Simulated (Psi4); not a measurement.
**A workflow on GaH3F− (SMILES [F][GaH3-])**

Wanted: a structure relaxation (B3LYP/3-21G), then the harmonic vibrations, then the excited states (TDA-B3LYP/3-21G) of GaH3F−. 

The calculation is run with Psi4 1.11.

### Step 1. The structure to begin with

GaH3F− has 5 atoms, charge -1, and is taken as a singlet. SMILES: `[F][GaH3-]`. Geometry: a GFN2-xTB relaxation, a rough one for these elements and not checked as a minimum. The run starts from this shape.

Bond lengths: F1–Ga2 1.781 Å, Ga2–H3 1.554 Å, Ga2–H4 1.555 Å, Ga2–H5 1.553 Å. Angles: F1–Ga2–H3 106.4°, F1–Ga2–H4 106.1°, F1–Ga2–H5 106.7°, H3–Ga2–H4 112.4°, H3–Ga2–H5 112.1°, H4–Ga2–H5 112.7°.

### Step 2. A geometry optimisation at B3LYP/3-21G (density fitting) (run 1)

fgah3.inp

```
memory 1600 MB

molecule mol {
  -1 1
  F     -0.500550    -0.495900     1.533090
  Ga     0.029420     0.026920    -0.084310
  H     -0.873870     1.229730    -0.473840
  H     -0.177300    -1.196140    -1.021500
  H      1.522310     0.435400     0.046550
}

set {
  basis 3-21G
  geom_maxiter 60
}

result = opt("b3lyp")
```

Run with:

```console
$ psi4 -i fgah3.inp -o fgah3.out -n 1
```

fgah3.out:

```text
Psi4 1.11 release

gradient() will perform analytic gradient computation.

   => Loading Basis Set <=

    Name: 3-21G
    Role: ORBITAL
    Keyword: BASIS

         ---------------------------------------------------------
                                   SCF
                              RKS Reference
                        1 Threads,   1525 MiB Core
         ---------------------------------------------------------

  ==> Geometry <==

    Molecular point group: c1
    Full point group: C1

    Geometry (in Angstrom), charge = -1, multiplicity = 1:

       Center              X                  Y                   Z               Mass
    ------------   -----------------  -----------------  -----------------  -----------------
         F           -0.423505140474    -0.417908020118     1.292786181127    18.998403162730
         GA           0.106464859526     0.104911979882    -0.324613818873    68.925573500000
         H           -0.796825140474     1.307721979882    -0.714143818873     1.007825032230
         H           -0.100255140474    -1.118148020118    -1.261803818873     1.007825032230
         H            1.599354859526     0.513391979882    -0.193753818873     1.007825032230

  Running in c1 symmetry.

  Rotational constants: A =      2.50845  B =      0.32085  C =      0.32068 [cm^-1]
  Rotational constants: A =  75201.38352  B =   9618.96430  C =   9613.87801 [MHz]
  Nuclear repulsion =  120.551075865847068

  Charge       = -1
  Multiplicity = 1
  Electrons    = 44
  Nalpha       = 22
  Nbeta        = 22

  ==> Algorithm <==

  SCF Algorithm Type is DF.
  DIIS enabled.
  MOM disabled.
  Fractional occupation disabled.
  Guess Type is SAD.
  Energy threshold   = 1.00e-08
  Density threshold  = 1.00e-08
  Integral threshold = 1.00e-12

  ==> Primary Basis <==

  Basis Set: 3-21G
    Blend: 3-21G
    Number of shells: 21
    Number of basis functions: 38
    Number of Cartesian functions: 38
    Spherical Harmonics?: false
    Max angular momentum: 2

  ==> DFT Potential <==

   => LibXC <=

    Version 7.1.2

   => Composite Functional: B3LYP <=

    B3LYP Hyb-GGA Exchange-Correlation Functional

    Deriv               =              1
    GGA                 =           TRUE
    Meta                =          FALSE

    Exchange Hybrid     =           TRUE
    MP2 Hybrid          =          FALSE

   => Exchange Functionals <=

    0.0800   Slater exchange
    0.7200         Becke 88

   => Exact (HF) Exchange <=

    0.2000               HF

   => Correlation Functionals <=

    0.1900   Vosko, Wilk & Nusair (VWN5_RPA)
    0.8100   Lee, Yang & Parr

   => LibXC Density Thresholds  <==

    XC_HYB_GGA_XC_B3LYP:  1.00E-15

   => Molecular Quadrature <=

    Radial Scheme          =       TREUTLER
    Pruning Scheme         =           NONE
    Nuclear Scheme         =       TREUTLER

    Blocking Scheme        =         OCTREE
    BS radius alpha        =              1
    Pruning alpha          =              1
    Radial Points          =             75
    Spherical Points       =            302
    Total Points           =         109480
    Total Blocks           =            879
    Max Points             =            256
    Max Functions          =             37
    Weights Tolerance      =       1.00E-15

   => Loading Basis Set <=

    Name: (3-21G AUX)
    Role: JKFIT
    Keyword: DF_BASIS_SCF

  ==> Integral Setup <==

  DFHelper Memory: AOs need 0.008 GiB; user supplied 1.026 GiB.
  SCF_SUBTYPE=INCORE selected. In-core MEM_DF algorithm will be used.
  Using in-core AOs.

  ==> MemDFJK: Density-Fitted J/K Matrices <==

    J tasked:                   Yes
    K tasked:                   Yes
    wK tasked:                   No
    Memory [MiB]:              1050
    Algorithm:                 Core
    Schwarz Cutoff:           1E-12
    Mask sparsity (%):       0.6925
    Fitting Condition:        1E-10

   => Auxiliary Basis Set <=

  Basis Set: (3-21G AUX)
    Blend: DEF2-UNIVERSAL-JKFIT
    Number of shells: 103
    Number of basis functions: 524
    Number of Cartesian functions: 524
    Spherical Harmonics?: false
    Max angular momentum: 5

  Cached 100.0% of DFT collocation blocks in 0.092 [GiB].

  Minimum eigenvalue in the overlap matrix is 1.9815542671E-02.
  Reciprocal condition number of the overlap matrix is 5.2191656159E-03.
    Using symmetric orthogonalization.

  ==> Pre-Iterations <==

  SCF Guess: Superposition of Atomic Densities via on-the-fly atomic UHF (no occupation information).

   -------------------------
    Irrep   Nso     Nmo
   -------------------------
     A         38      38
   -------------------------
    Total      38      38
   -------------------------

  ==> Iterations <==

                           Total Energy        Delta E     RMS |[F,P]|

[... 3 lines left out ...]
   @DF-RKS iter   3: -2016.61808917560211   -5.34797e-01   2.60689e-03 DIIS/ADIIS
[... 3 lines left out ...]
   @DF-RKS iter   7: -2016.62195263196782   -1.07161e-06   6.26562e-06 DIIS
[... 3 lines left out ...]
  Energy and wave function converged.
[... 40 lines left out ...]
    One-Electron Energy =               -3067.1325278838362465
[... 3 lines left out ...]
    VV10 Nonlocal Energy =                  0.0000000000000000
[... 17 lines left out ...]
 Dipole Z            :          1.1112246           -1.1294028           -0.0181781
[... 128 lines left out ...]
	   Step    Total Energy     Delta E     Max Force     RMS Force      Max Disp      RMS Disp   ~
[... 124 lines left out ...]
   @DF-RKS iter   0: -2016.62234086655417   -2.01662e+03   5.33610e-03
[... 3 lines left out ...]
   @DF-RKS iter   4: -2016.62678823686110   -2.74971e-06   5.26323e-06 DIIS
[... 3 lines left out ...]
  Energy and wave function converged.
[... 17 lines left out ...]
    One-Electron Energy =               -3065.4459029657145948
[... 3 lines left out ...]
    VV10 Nonlocal Energy =                  0.0000000000000000
[... 17 lines left out ...]
 Dipole Z            :          1.3377899           -1.2427733            0.0950166
[... 97 lines left out ...]
	   Step    Total Energy     Delta E     Max Force     RMS Force      Max Disp      RMS Disp
[... 93 lines left out ...]
   @DF-RKS iter   0: -2016.62807530891655   -2.01663e+03   1.92249e-03
[... 3 lines left out ...]
   @DF-RKS iter   4: -2016.62736954909792   -5.85448e-07   9.73739e-07 DIIS
[... 3 lines left out ...]
  Energy and wave function converged.
[... 17 lines left out ...]
    One-Electron Energy =               -3065.7078399811525742
[... 3 lines left out ...]
    VV10 Nonlocal Energy =                  0.0000000000000000
[... 17 lines left out ...]
 Dipole Z            :          1.5011112           -1.3280622            0.1730490
[... 97 lines left out ...]
	   Step    Total Energy     Delta E     Max Force     RMS Force      Max Disp      RMS Disp
[... 93 lines left out ...]
   @DF-RKS iter   0: -2016.62763580869796   -2.01663e+03   2.54121e-04
[... 3 lines left out ...]
   @DF-RKS iter   4: -2016.62742644804666   -2.56373e-08   1.72427e-07 DIIS
[... 9 lines left out ...]
    Final Occupation by Irrep:
[... 11 lines left out ...]
    Two-Electron Energy =                 999.0846888009236864
[... 3 lines left out ...]
    Total Energy =                      -2016.6274264480944112
[... 59 lines left out ...]
    Weights Tolerance      =       1.00E-15
[... 56 lines left out ...]
	  Convergence Criteria     1.00e-06 *    3.00e-04 *             o    1.20e-03 *             o
[... 92 lines left out ...]
   @DF-RKS iter   1: -2016.62743591454796    2.31496e-04   2.13587e-05 DIIS
[... 3 lines left out ...]
   @DF-RKS iter   5: -2016.62743617859383   -3.38787e-11   4.23313e-08 DIIS
[... 14 lines left out ...]
  @DF-RKS Final Energy: -2016.62743617859337
[... 6 lines left out ...]
    DFT Exchange-Correlation Energy =     -69.9675589182286046
[... 17 lines left out ...]
 Dipole X            :         -0.5146002            0.4470843           -0.0675159
[... 92 lines left out ...]
	                                 ==> Convergence Check <==
[... 78 lines left out ...]
    Weights Tolerance      =       1.00E-15
[... 23 lines left out ...]
   @DF-RKS iter   2: -2016.62743641682709    2.08274e-10   3.08979e-06 DIIS
[... 3 lines left out ...]
  Energy and wave function converged.
[... 29 lines left out ...]
    Final Occupation by Irrep:
              A
    DOCC [    22 ]
    NA   [    22 ]
    NB   [    22 ]

  @DF-RKS Final Energy: -2016.62743642141527

   => Energetics <=

    Nuclear Repulsion Energy =            119.9833144979360782
    One-Electron Energy =               -3065.7502141766162822
    Two-Electron Energy =                 999.1071206738859019
    DFT Exchange-Correlation Energy =     -69.9676574166209662
    Empirical Dispersion Energy =           0.0000000000000000
    VV10 Nonlocal Energy =                  0.0000000000000000
    Total Energy =                      -2016.6274364214152683

Computation Completed

Properties will be evaluated at   0.000000,   0.000000,   0.000000 [a0]

Properties computed using the SCF density matrix

 Multipole Moments:

 ------------------------------------------------------------------------------------
     Multipole            Electronic (a.u.)      Nuclear  (a.u.)        Total (a.u.)
 ------------------------------------------------------------------------------------

 L = 1.  Multiply by 2.5417464519 to convert [e a0] to [Debye]
 Dipole X            :         -0.5164021            0.4480770           -0.0683251
 Dipole Y            :         -0.5128716            0.4442803           -0.0685913
 Dipole Z            :          1.5946515           -1.3823525            0.2122990
 Magnitude           :                                                    0.2333323

 ------------------------------------------------------------------------------------

	total time  =          2 seconds =       0.03 minutes

         ------------------------------------------------------------
                                   SCF GRAD
         ------------------------------------------------------------

  ==> Geometry <==

    Molecular point group: c1
    Full point group: C1

    Geometry (in Angstrom), charge = -1, multiplicity = 1:

       Center              X                  Y                   Z               Mass
    ------------   -----------------  -----------------  -----------------  -----------------
         F           -0.414580509650    -0.409934658880     1.277018184444    18.998403162730
         GA           0.102884028289     0.101713763874    -0.316879641937    68.925573500000
         H           -0.818299628314     1.376608971410    -0.790879635468     1.007825032230
         H           -0.085931480804    -1.149575072113    -1.364193093012     1.007825032230
         H            1.683162954270     0.544354374518    -0.246331469484     1.007825032230

  Nuclear repulsion =  119.983314497936078

   => Molecular Quadrature <=

    Radial Scheme          =       TREUTLER
    Pruning Scheme         =           NONE
    Nuclear Scheme         =       TREUTLER

    Blocking Scheme        =         OCTREE
    BS radius alpha        =              1
    Pruning alpha          =              1
    Radial Points          =             75
    Spherical Points       =            302
    Total Points           =         109591
    Total Blocks           =            892
    Max Points             =            256
    Max Functions          =             37
    Weights Tolerance      =       1.00E-15

  -Total Gradient:
     Atom            X                  Y                   Z
    ------   -----------------  -----------------  -----------------
       1       -0.000013471686    -0.000005222800     0.000019029672
       2        0.000028699583    -0.000032438576     0.000021969065
       3       -0.000013942401     0.000008717201     0.000010904178
       4       -0.000019839546    -0.000006420697     0.000005354875
       5        0.000000480154     0.000007104972     0.000019678899

	total time  =          0 seconds =       0.00 minutes

    			-----------------------------------------

    			 OPTKING 3.0: for geometry optimizations

    			        with contributions from

    			-----------------------------------------

	                            ===> Fragment 1 <==

	 Z (Atomic Numbers)          Masses                          Geom
	       9.000000            18.998403         -0.78344362 -0.77466423  2.41321463
	      31.000000            68.925573          0.19442264  0.19221116 -0.59881574
	       1.000000             1.007825         -1.54636219  2.60141394 -1.49454591
	       1.000000             1.007825         -0.16238696 -2.17238205 -2.57795133
	       1.000000             1.007825          3.18071701  1.02868068 -0.46549901

	 - Coordinate -           - BOHR/RAD -       - ANG/DEG -
	 R(1,2)           =         3.311102           1.752160
	 R(2,3)           =         3.104339           1.642746
	 R(2,4)           =         3.104125           1.642632
[... 18 lines of this table left out ...]
	 O(5,2,3,4)       =        -0.929394         -53.250369

	        --- Internal Coordinate Step in ANG or DEG, aJ/ANG or AJ/DEG ---
	-------------------------------------------------------------------------------
	           Coordinate      Previous         Force          Change          New
	           ----------      --------        ------          ------        ------
	               R(1,2)       1.75216       -0.00005       -0.00001       1.75215
	               R(2,3)       1.64275       -0.00015       -0.00009       1.64266
	               R(2,4)       1.64263       -0.00007       -0.00005       1.64258
[... 18 lines of this table left out ...]
	           O(5,2,3,4)     -53.25037       -0.00000       -0.00365     -53.25402
	-------------------------------------------------------------------------------

	                                 ==> Convergence Check <==

	Measures of convergence in internal coordinates in au.

	Criteria marked as inactive (o), active & met (*), and active & unmet ( ).

	----------------------------------------------------------------------------------------------
	   Step    Total Energy     Delta E     Max Force     RMS Force      Max Disp      RMS Disp
	----------------------------------------------------------------------------------------------
	  Convergence Criteria     1.00e-06 *    3.00e-04 *             o    1.20e-03 *             o
	----------------------------------------------------------------------------------------------
	     6   -2016.62743642   -2.43e-07 *    1.82e-05 *    6.78e-06 o    1.63e-04 *    8.67e-05 o  ~
	----------------------------------------------------------------------------------------------

Next Geometry in Ang
	Fragment 1 (Ang)

	    F  -0.4145774142  -0.4099215252   1.2770112867
	   Ga   0.1028357352   0.1017504705  -0.3168840530
	    H  -0.8182861757   1.3765898964  -0.7908543325
	    H  -0.0858407046  -1.1495262858  -1.3641598419
	    H   1.6831039231   0.5442748229  -0.2463787148

    Final optimized geometry and variables:
    Molecular point group: c1
    Full point group: C1

    Geometry (in Angstrom), charge = -1, multiplicity = 1:

    F           -0.414580509650    -0.409934658880     1.277018184444
    GA           0.102884028289     0.101713763874    -0.316879641937
    H           -0.818299628314     1.376608971410    -0.790879635468
    H           -0.085931480804    -1.149575072113    -1.364193093012
    H            1.683162954270     0.544354374518    -0.246331469484

    Psi4 run time: 0:00:21.59

[set-up sections that repeat, and orbital energies of the middle runs, are left out above]
```

Standard output:

```text
Optimizer: Optimization complete!
```

It took 25 s on 1 thread of Intel Xeon Platinum 8259CL at 2.50GHz (Skylake/Cascade Lake), shared host; peak memory 0.35 GiB.

Steps, from the record of the run:

| step | energy from the first frame kept (eV) | largest force (eV/Å) |
| --- | --- | --- |
| 0 | 0.0000 | 1.7199 |
| 1 | -0.1316 | 0.7834 |
| 2 | -0.1474 | 0.1779 |
| 3 | -0.1489 | 0.0492 |
| 4 | -0.1492 | 0.0073 |
| 5 | -0.1492 | 0.0025 |

After the run. Bond lengths: F1–Ga2 1.752 Å, Ga2–H3 1.643 Å, Ga2–H4 1.643 Å, Ga2–H5 1.643 Å. Angles: F1–Ga2–H3 108.9°, F1–Ga2–H4 108.9°, F1–Ga2–H5 108.9°, H3–Ga2–H4 110.0°, H3–Ga2–H5 110.0°, H4–Ga2–H5 110.1°.

### Step 3. The harmonic vibrations at B3LYP/3-21G (density fitting) (run 2)

calc.py

```python
import psi4

psi4.set_memory(1600000000)
psi4.set_num_threads(1)
psi4.set_output_file('output.dat', False)

m = psi4.geometry("""
-1 1
F     -0.491625    -0.487927     1.517322
Ga     0.025839     0.023722    -0.076576
H     -0.895344     1.298617    -0.550576
H     -0.162976    -1.227567    -1.123889
H      1.606118     0.466362    -0.006028
units angstrom
""")

psi4.set_options({
    'basis': '3-21G',
    'reference': 'rks',
    't': 600.0,
    'rotational_symmetry_number': 3,
})

energy_value, wavefunction = psi4.frequency("b3lyp", molecule=m, return_wfn=True)
print('E =', round(energy_value, 9))
print('wavenumbers / cm^-1:', wavefunction.frequencies().np.round(1))
for k in ('ZPVE', 'ENTHALPY', 'GIBBS FREE ENERGY'):
    print(f'{k}: {psi4.variable(k):.8f} Eh')
```

Run with:

```console
$ python calc.py
```

output.dat, cut to the lines that bear on the results:

```text
[...]
  Running in c1 symmetry.
[...]
  Nuclear repulsion =  119.983311828104462
[...]
  Multiplicity = 1
[...]
  Nalpha       = 22
  Nbeta        = 22
[...]
    Number of basis functions: 38
[...]
   @DF-RKS iter   1: -2015.93397662787243   -3.14832e+00   2.85468e-02 ADIIS/DIIS
[...]
   @DF-RKS iter  10: -2016.62743600677322   -9.09495e-13   3.05692e-09 DIIS
[...]
  @DF-RKS Final Energy: -2016.62743600677322
   => Energetics <=
    Nuclear Repulsion Energy =            119.9916582759819761
    One-Electron Energy =               -3065.7678341658506724
    Two-Electron Energy =                 999.1165357287699180
    DFT Exchange-Correlation Energy =     -69.9677958456744591
    Empirical Dispersion Energy =           0.0000000000000000
    VV10 Nonlocal Energy =                  0.0000000000000000
    Total Energy =                      -2016.6274360067732232
[...]
  -Total Gradient:
     Atom            X                  Y                   Z
    ------   -----------------  -----------------  -----------------
       1       -0.000050616053    -0.000049463451    -0.000022839979
       2        0.000040956544    -0.000119988158    -0.000046261029
       3       -0.000011316318     0.000003888308     0.000005866670
       4        0.000013169366     0.000137867175     0.000182015233
       5       -0.000011330065    -0.000001901351    -0.000041805751
[...]
  ==> Harmonic Vibrational Analysis <==
[...]
  Freq [cm^-1]                 599.2459            610.1149            701.3447
[...]
  IR activ [km/mol]            114.1027            155.4186            45.3332
[...]
  Freq [cm^-1]                 727.7620            742.5567            868.0587
[...]
  IR activ [km/mol]            245.3951            201.0137            351.4024
[...]
  Freq [cm^-1]                1570.0393           1571.4601           1640.6889
[...]
  IR activ [km/mol]            513.5433            512.7931            98.7717
[...]
  Total E_0, Enthalpy at 0 [K]                                                        -2016.60686167 [Eh]
[...]
  Total H, Enthalpy at  600.00 [K]                                                    -2016.59440324 [Eh]
[...]
  Total G, Gibbs energy at  600.00 [K]                                                -2016.66317543 [Eh]
[...]
```

Standard output:

```text
Warning: used thermodynamics relations inappropriate for low-frequency modes: ['599.2459' '610.1149']
E = -2016.627436422
wavenumbers / cm^-1: [ 599.2  610.1  701.3  727.8  742.6  868.1 1570.  1571.5 1640.7]
ZPVE: 0.02057475 Eh
ENTHALPY: -2016.59440324 Eh
GIBBS FREE ENERGY: -2016.66317543 Eh
```

It took 1.8 min on 1 thread of Intel Xeon Platinum 8259CL at 2.50GHz (Skylake/Cascade Lake), shared host; peak memory 0.38 GiB.

(Part 1 of 2 ends here.)
